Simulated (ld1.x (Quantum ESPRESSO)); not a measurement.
# An ultrasoft potential for W, from input to tests

Task: generate the file, and judge it by its errors in other configurations, its logarithmic derivatives, its ghosts and its cutoff.

The numbers are computed with ld1.x (Quantum ESPRESSO) 7.5 (PBEsol, scalar-relativistic, spin-unpolarised reference atom).

## (1) Settings

Typed settings, in words:

```
element                 : tungsten (W, Z = 74)
type                    : ultrasoft
frozen core             : [Kr] 4d10
valence charge          : 28
reference configuration : 4f14 5s2 5p6 5d5 6s1 6p0
partial waves           : 5s (bound): rcut 1.50, rcutus 1.60 bohr; 6s (bound): rcut 1.50, rcutus 1.60 bohr; 5p (bound): rcut 1.85, rcutus 2.35 bohr; 6p (bound, empty): rcut 1.85, rcutus 2.35 bohr; 5d (bound): rcut 1.70, rcutus 2.30 bohr; 5d channel at 4.4 Ry: rcut 1.70, rcutus 2.30 bohr; 4f (bound): rcut 0.70, rcutus 0.75 bohr; 4f channel at 1.05 Ry: rcut 0.70, rcutus 0.75 bohr
local potential         : all-electron potential smoothed inside 0.60 bohr (lloc = -1)
core correction         : Bessel-smoothed model core, default radius (core density twice the valence density)
augmentation charge     : PSQ, inside the norm-conserving radii
```

## (2) The generation run

Contents of W.in:

```
 &input
   title='W', zed=74., rel=1, dft='PBESOL', iswitch=3,
   config='[Xe] 4f14 5d5 6s1 6p0',
   nld=4, rlderiv=2.55, eminld=-8.0, emaxld=5.0, deld=0.04
 /
 &inputp
   pseudotype=3, tm=.true., lloc=-1, rcloc=0.60,
   nlcc=.true., new_core_ps=.true.,
   which_augfun='PSQ', rmatch_augfun_nc=.true.,
   file_pseudopw='W.UPF', file_wfcaegen='ae.wfc', file_wfcncgen='nc.wfc', file_beta='beta', file_chi='chi', file_wfcusgen='us.wfc'
 /
8
5S  1  0   2.00   0.00  1.50  1.60  0.0
6S  2  0   1.00   0.00  1.50  1.60  0.0
5P  2  1   6.00   0.00  1.85  2.35  0.0
6P  3  1   0.00   0.00  1.85  2.35  0.0
5D  3  2   5.00   0.00  1.70  2.30  0.0
5D  3  2   0.00   4.40  1.70  2.30  0.0
4F  4  3  14.00   0.00  0.70  0.75  0.0
4F  4  3   0.00   1.05  0.70  0.75  0.0
 &test
   configts(1)='4f14 5s2 5p6 5d5 6s1 6p0'
 /
```

On the command line:

```console
$ ld1.x < W.in > W.out
```

What the program wrote to W.out (without the banner and most projector matrices):

```text
     Program LD1 v.7.5
     --------------------------- All-electron run ----------------------------

     W
     scalar relativistic calculation

     atomic number is 74.00
     dft =PBESOL   lsd =0 sic =0 latt =0  beta=0.20 tr2=1.0E-14
     Exchange-correlation= PBESOL
                           (   1   4  10   8   0   0   0)
     mesh =1273 r(mesh) =  99.08072 a.u. xmin = -7.00 dx = 0.01250
     1 Ry =  13.60569312 eV, c = 137.03599908

     n l     nl                  e(Ry)          e(Ha)          e(eV)
     1 0     1S 1( 2.00)     -5106.0010     -2553.0005    -69470.6821
     2 0     2S 1( 2.00)      -881.1809      -440.5905    -11989.0772
     2 1     2P 1( 6.00)      -770.6461      -385.3231    -10485.1749
     3 0     3S 1( 2.00)      -202.8144      -101.4072     -2759.4301
     3 1     3P 1( 6.00)      -170.0880       -85.0440     -2314.1646
     4 0     4S 1( 2.00)       -41.7015       -20.8507      -567.3778
     4 1     4P 1( 6.00)       -30.9666       -15.4833      -421.3225
     3 2     3D 1(10.00)      -132.4474       -66.2237     -1802.0386
     5 0     5S 1( 2.00)        -5.6718        -2.8359       -77.1694
     5 1     5P 1( 6.00)        -3.0442        -1.5221       -41.4184
     4 2     4D 1(10.00)       -17.3672        -8.6836      -236.2928
     4 3     4F 1(14.00)        -2.2981        -1.1490       -31.2666
     5 2     5D 1( 5.00)        -0.2456        -0.1228        -3.3418
     6 0     6S 1( 1.00)        -0.3804        -0.1902        -5.1760
     6 1     6P 1( 0.00)        -0.0811        -0.0406        -1.1035

     final scf error:  9.3E-16 reached in  35 iterations

     Etot =  -32275.424251 Ry,  -16137.712126 Ha, -439129.517775 eV

     Ekin =   35566.813448 Ry,   17783.406724 Ha,  483911.149132 eV
     Encl =  -79828.131353 Ry,  -39914.065676 Ha,-1086117.057765 eV
     Eh   =   12621.955443 Ry,    6310.977722 Ha,  171730.452370 eV
     Exc  =    -636.061789 Ry,    -318.030895 Ha,   -8654.061511 eV

     normalization and overlap integrals

     s(1S/1S) =  1.000000  <r> =   0.0183  <r2> =    0.0005  r(max) =   0.0115
     s(2S/2S) =  1.000000  <r> =   0.0776  <r2> =    0.0071  r(max) =   0.0653
     s(2P/2P) =  1.000000  <r> =   0.0694  <r2> =    0.0059  r(max) =   0.0541
     s(3S/3S) =  1.000000  <r> =   0.2011  <r2> =    0.0462  r(max) =   0.1842
     s(3P/3P) =  1.000000  <r> =   0.2014  <r2> =    0.0470  r(max) =   0.1842
     s(4S/4S) =  1.000000  <r> =   0.4496  <r2> =    0.2282  r(max) =   0.4204
     s(4P/4P) =  1.000000  <r> =   0.4781  <r2> =    0.2600  r(max) =   0.4419
     s(3D/3D) =  1.000000  <r> =   0.1824  <r2> =    0.0390  r(max) =   0.1490
     s(5S/5S) =  1.000000  <r> =   1.0685  <r2> =    1.2838  r(max) =   0.9593
     s(5P/5P) =  1.000000  <r> =   1.2547  <r2> =    1.7890  r(max) =   1.0870
     s(4D/4D) =  1.000000  <r> =   0.5114  <r2> =    0.3032  r(max) =   0.4531
     s(4F/4F) =  1.000000  <r> =   0.6083  <r2> =    0.4658  r(max) =   0.4310
     s(5D/5D) =  1.000000  <r> =   2.1857  <r2> =    5.9629  r(max) =   1.5234
     s(6S/6S) =  1.000000  <r> =   3.2585  <r2> =   12.1689  r(max) =   2.7073
     s(6P/6P) =  1.000000  <r> =   5.1106  <r2> =   31.0143  r(max) =   3.8901

     ------------------------ End of All-electron run ------------------------

     --------------------- Generating US pseudopotential ---------------------

      Generating local potential from pseudized AE potential:
      Matching radius rcloc =   0.6000

      Local pseudo, rcloc= 0.604 Estimated cut-off energy=    67.44 Ry

      Computing core charge for nlcc:

       r > 0.32 : true rho core
      Core charge pseudized with two Bessel functions
      Integrated core pseudo-charge :  29.36
      Wfc-us  5S rcutus= 1.601  Estimated cut-off energy=    21.16 Ry
      Wfc-us  6S rcutus= 1.601  Estimated cut-off energy=    41.68 Ry
      Wfc-us  5P rcutus= 2.330  Estimated cut-off energy=    16.19 Ry
      Wfc-us  6P rcutus= 2.330  Estimated cut-off energy=    30.32 Ry
      Wfc-us  5D rcutus= 2.273  Estimated cut-off energy=    22.22 Ry
      Wfc-us  5D rcutus= 2.273  Estimated cut-off energy=    20.74 Ry
      Wfc-us  4F rcutus= 0.756  Estimated cut-off energy=   275.52 Ry
      Wfc-us  4F rcutus= 0.756  Estimated cut-off energy=   303.17 Ry

     Q pseudized with Bessel functions
     Expected ecutrho=    1355.0300 due to l1=  3   l2=  3

     ------------------- End of pseudopotential generation -------------------

     [... the all-electron block is printed once more ...]


     Computing logarithmic derivative in   2.55922
     Computing logarithmic derivative in   2.55922
     Computing the partial wave expansion
     R is outside the sphere for l=    0 j= 0.00
     R is outside the sphere for l=    0 j= 0.00
     R is outside the sphere for l=    1 j= 0.00
     R is outside the sphere for l=    1 j= 0.00
     R is outside the sphere for l=    2 j= 0.00
     R is outside the sphere for l=    2 j= 0.00
     R is outside the sphere for l=    3 j= 0.00
     R is outside the sphere for l=    3 j= 0.00

     ---------------------- Testing the pseudopotential ----------------------

     W
     scalar relativistic calculation

     atomic number is 74.00   valence charge is 28.00
     dft =PBESOL   lsd =0 sic =0 latt =0  beta=0.20 tr2=1.0E-14
     mesh =1273 r(mesh) =  99.08072 xmin = -7.00 dx = 0.01250

     n l     nl             e AE (Ry)        e PS (Ry)    De AE-PS (Ry)
     4 3     4F   1(14.00)       -2.29806       -2.29817        0.00012
     1 0     5S   1( 2.00)       -5.67185       -5.67184       -0.00001
     2 1     5P   1( 6.00)       -3.04420       -3.04419       -0.00001
     3 2     5D   1( 5.00)       -0.24561       -0.24560       -0.00001
     2 0     6S   1( 1.00)       -0.38043       -0.38043       -0.00000
     3 1     6P   1( 0.00)       -0.08111       -0.08110       -0.00001

     eps = 8.6E-15  iter =  8

     Etot =  -32275.424251 Ry,  -16137.712126 Ha, -439129.517775 eV
     Etotps =  -924.025896 Ry,    -462.012948 Ha,  -12572.012784 eV

     Ekin =     413.921530 Ry,     206.960765 Ha,    5631.689314 eV
     Encl =   -2358.800540 Ry,   -1179.400270 Ha,  -32093.116282 eV
     Ehrt =     713.221318 Ry,     356.610659 Ha,    9703.870378 eV
     Ecxc =    -250.636879 Ry,    -125.318440 Ha,   -3410.088466 eV
     (Ecc =    -157.043836 Ry,     -78.521918 Ha,   -2136.690239 eV)
     Epseu=     558.268675 Ry,     279.134338 Ha,    7595.632272 eV

     ---------------------- End of pseudopotential test ----------------------
```

Run time: 1.4 s. Hardware: 1 thread of Neoverse-V2, shared host. (Generation and the later configuration tests together.)

Partial waves on a coarse radial grid (AE all-electron, PS pseudo):

| r (bohr) | 5d AE | 5d PS | 6p AE | 6p PS |
| --- | --- | --- | --- | --- |
| 0.118 | 0.2051 | 0.0012 | 0.0605 | 0.0240 |
| 0.235 | -0.0726 | 0.0090 | -0.0082 | 0.0912 |
| 0.353 | -0.2999 | 0.0292 | -0.1066 | 0.1916 |
| 0.470 | -0.2606 | 0.0653 | -0.0712 | 0.3071 |
| 0.588 | -0.0804 | 0.1192 | 0.0229 | 0.4209 |
| 0.705 | 0.1281 | 0.1885 | 0.1092 | 0.5131 |
| 0.822 | 0.3148 | 0.2699 | 0.1641 | 0.5709 |
| 0.940 | 0.4638 | 0.3586 | 0.1851 | 0.5859 |
| 1.058 | 0.5722 | 0.4469 | 0.1777 | 0.5560 |
| 1.175 | 0.6445 | 0.5275 | 0.1502 | 0.4872 |
| 1.292 | 0.6885 | 0.5954 | 0.1097 | 0.3895 |
| 1.410 | 0.7108 | 0.6468 | 0.0613 | 0.2749 |
| 1.528 | 0.7166 | 0.6791 | 0.0096 | 0.1573 |
| 1.645 | 0.7106 | 0.6928 | -0.0422 | 0.0489 |
| 1.763 | 0.6962 | 0.6904 | -0.0931 | -0.0451 |
| 1.880 | 0.6763 | 0.6759 | -0.1410 | -0.1205 |
| 1.998 | 0.6526 | 0.6533 | -0.1860 | -0.1798 |
| 2.115 | 0.6268 | 0.6272 | -0.2270 | -0.2261 |
| 2.232 | 0.5999 | 0.5999 | -0.2644 | -0.2643 |
| 2.350 | 0.5723 | 0.5723 | -0.2983 | -0.2983 |
| 2.468 | 0.5447 | 0.5447 | -0.3286 | -0.3286 |
| 2.585 | 0.5177 | 0.5177 | -0.3551 | -0.3551 |
| 2.702 | 0.4914 | 0.4914 | -0.3784 | -0.3784 |
| 2.820 | 0.4657 | 0.4657 | -0.3988 | -0.3988 |
| 2.938 | 0.4409 | 0.4409 | -0.4162 | -0.4162 |
| 3.055 | 0.4173 | 0.4173 | -0.4309 | -0.4309 |

## (3) Configuration tests

Contents of W.test.in:

```
 &input
   title='W', zed=74., rel=1, dft='PBESOL', iswitch=2,
   config='[Xe] 4f14 5d5 6s1 6p0'
 /
 &test
   file_pseudo='W.UPF', nconf=8,
   configts(1)='4f14 5s2 5p6 5d5 6s1 6p0',
   configts(2)='4f14 5s2 5p6 5d4 6s2 6p0',
   configts(3)='4f14 5s2 5p6 5d4 6s1 6p0',
   configts(4)='4f14 5s2 5p6 5d4 6s0 6p0',
   configts(5)='4f13 5s2 5p6 5d5 6s1 6p0',
   configts(6)='4f14 5s1 5p6 5d4 6s2 6p0',
   configts(7)='4f14 5s2 5p6 5d2 6s0 6p0',
   configts(8)='4f13 5s2 5p6 5d5 6s2 6p0'
 /
```

On the command line:

```console
$ ld1.x < W.test.in > W.test.out
```

W.test.out, the pseudopotential blocks:

```text
     ---------------------- Testing the pseudopotential ----------------------

     W
     scalar relativistic calculation

     atomic number is 74.00   valence charge is 28.00
     dft =PBESOL   lsd =0 sic =0 latt =0  beta=0.20 tr2=1.0E-14
     mesh =1273 r(mesh) =  99.08072 xmin = -7.00 dx = 0.01250

     n l     nl             e AE (Ry)        e PS (Ry)    De AE-PS (Ry)
     4 3     4F   1(14.00)       -2.29806       -2.29817        0.00012
     1 0     5S   1( 2.00)       -5.67185       -5.67184       -0.00001
     2 1     5P   1( 6.00)       -3.04420       -3.04419       -0.00001
     3 2     5D   1( 5.00)       -0.24561       -0.24560       -0.00001
     2 0     6S   1( 1.00)       -0.38043       -0.38043       -0.00000
     3 1     6P   1( 0.00)       -0.08111       -0.08110       -0.00001

     eps = 8.5E-15  iter =  8

     Etot =  -32275.424251 Ry,  -16137.712126 Ha, -439129.517775 eV
     Etotps =  -924.025896 Ry,    -462.012948 Ha,  -12572.012784 eV

     Ekin =     413.921530 Ry,     206.960765 Ha,    5631.689314 eV
     Encl =   -2358.800540 Ry,   -1179.400270 Ha,  -32093.116282 eV
     Ehrt =     713.221318 Ry,     356.610659 Ha,    9703.870378 eV
     Ecxc =    -250.636879 Ry,    -125.318440 Ha,   -3410.088466 eV
     (Ecc =    -157.043836 Ry,     -78.521918 Ha,   -2136.690239 eV)
     Epseu=     558.268675 Ry,     279.134338 Ha,    7595.632272 eV

     ---------------------- End of pseudopotential test ----------------------
```

7 tests gave no usable energy difference (4f14 5s2 5p6 5d4 6s2 6p0; 4f14 5s2 5p6 5d4 6s1 6p0; 4f14 5s2 5p6 5d4 6s0 6p0; 4f13 5s2 5p6 5d5 6s1 6p0; others); the test run stopped with "negative rho".

## (4) Scattering by logarithmic derivatives

Taken from the files of the generation run. The phase is arctan(r·u′/u) with u = r·R, unwrapped, with energies in Ry. A pole is an energy at which the radial function vanishes at the test radius. The pseudo phase is shifted by a multiple of π to meet the all-electron one at the reference energy. Levels narrower than the energy grid can be missing from the poles. Left out: s, p, where the overlap operator is not positive , so their phases aren't trusted. The last column is the largest difference on the grid between −1 and +1 Ry.

| channel | radius (bohr) | reference (Ry) | poles AE | poles PS | window around the reference with phases within 0.05 rad (Ry) | largest difference near zero (rad) |
| --- | --- | --- | --- | --- | --- | --- |
| d | 2.56 | -0.25 | 0.50 | 0.45, 0.79 | below 0.6 | 3.105 |
| f | 2.56 | -2.30 | -2.30, 4.17 | -2.30, 4.17 | the whole range | 0.000 |

Phases (rad) along the scan:

| E (Ry) | d AE | d PS | f AE | f PS |
| --- | --- | --- | --- | --- |
| -8.00 | 1.431 | 1.431 | 1.440 | 1.440 |
| -7.52 | 1.427 | 1.426 | 1.437 | 1.437 |
| -7.04 | 1.422 | 1.421 | 1.433 | 1.433 |
| -6.56 | 1.416 | 1.416 | 1.428 | 1.428 |
| -6.08 | 1.410 | 1.409 | 1.423 | 1.423 |
| -5.60 | 1.403 | 1.402 | 1.418 | 1.418 |
| -5.12 | 1.395 | 1.394 | 1.412 | 1.412 |
| -4.64 | 1.385 | 1.384 | 1.405 | 1.405 |
| -4.16 | 1.374 | 1.373 | 1.398 | 1.398 |
| -3.68 | 1.360 | 1.359 | 1.389 | 1.389 |
| -3.20 | 1.342 | 1.341 | 1.379 | 1.379 |
| -2.72 | 1.319 | 1.317 | 1.364 | 1.364 |
| -2.24 | 1.286 | 1.284 | -1.752 | -1.752 |
| -1.76 | 1.234 | 1.232 | -1.799 | -1.799 |
| -1.28 | 1.136 | 1.132 | -1.822 | -1.822 |
| -0.80 | 0.852 | 0.846 | -1.851 | -1.851 |
| -0.32 | -0.588 | -0.588 | -1.890 | -1.890 |
| 0.16 | -1.420 | -1.425 | -1.948 | -1.948 |
| 0.64 | -1.610 | -1.689 | -2.044 | -2.044 |
| 1.12 | -1.710 | -4.834 | -2.232 | -2.232 |
| 1.60 | -1.794 | -4.926 | -2.706 | -2.705 |
| 2.08 | -1.897 | -5.031 | -3.683 | -3.683 |
| 2.56 | -2.064 | -5.198 | -4.272 | -4.272 |
| 3.04 | -2.434 | -5.568 | -4.501 | -4.501 |
| 3.52 | -3.316 | -6.453 | -4.617 | -4.617 |
| 4.00 | -4.064 | -7.205 | -4.691 | -4.691 |
| 4.48 | -4.354 | -7.496 | -4.747 | -4.747 |
| 4.96 | -4.488 | -7.629 | -4.800 | -4.800 |

## (5) Plane-wave convergence, by spherical Bessel functions

This step uses the generator's waves and projectors in a separate script. Basis: spherical Bessel functions vanishing at 20 bohr, q² up to the cutoff; potential fixed at the reference.

No cutoffs are read. The overlap operator is not positive in s, p (lowest eigenvalue -1.470), so the test is not defined there. The ghost test is not conclusive.

## (6) Summary of results

```
                                                quantity                        value
                                                 cutoffs               not determined
                                            bound ghosts               not determined
                                     configuration tests  no usable energy difference
largest phase difference near zero energy, channels read                    3.105 rad
         lowest eigenvalue of the overlap (Bessel basis)                   -1.470 (p)
               density cutoff estimated by the generator                      1355 Ry
```

**Reading.** The overlap operator is not positive definite in s, p, so a plane-wave run would break down once the basis is large enough. The test run broke off, so later configurations gave nothing; no test gave an energy difference. No cutoffs are read. Ghosts could not be judged. Of the channels read, d scatters worst near zero energy, by up to 3.11 rad. A step near π is an extra or missing state, not a misfit of shape.
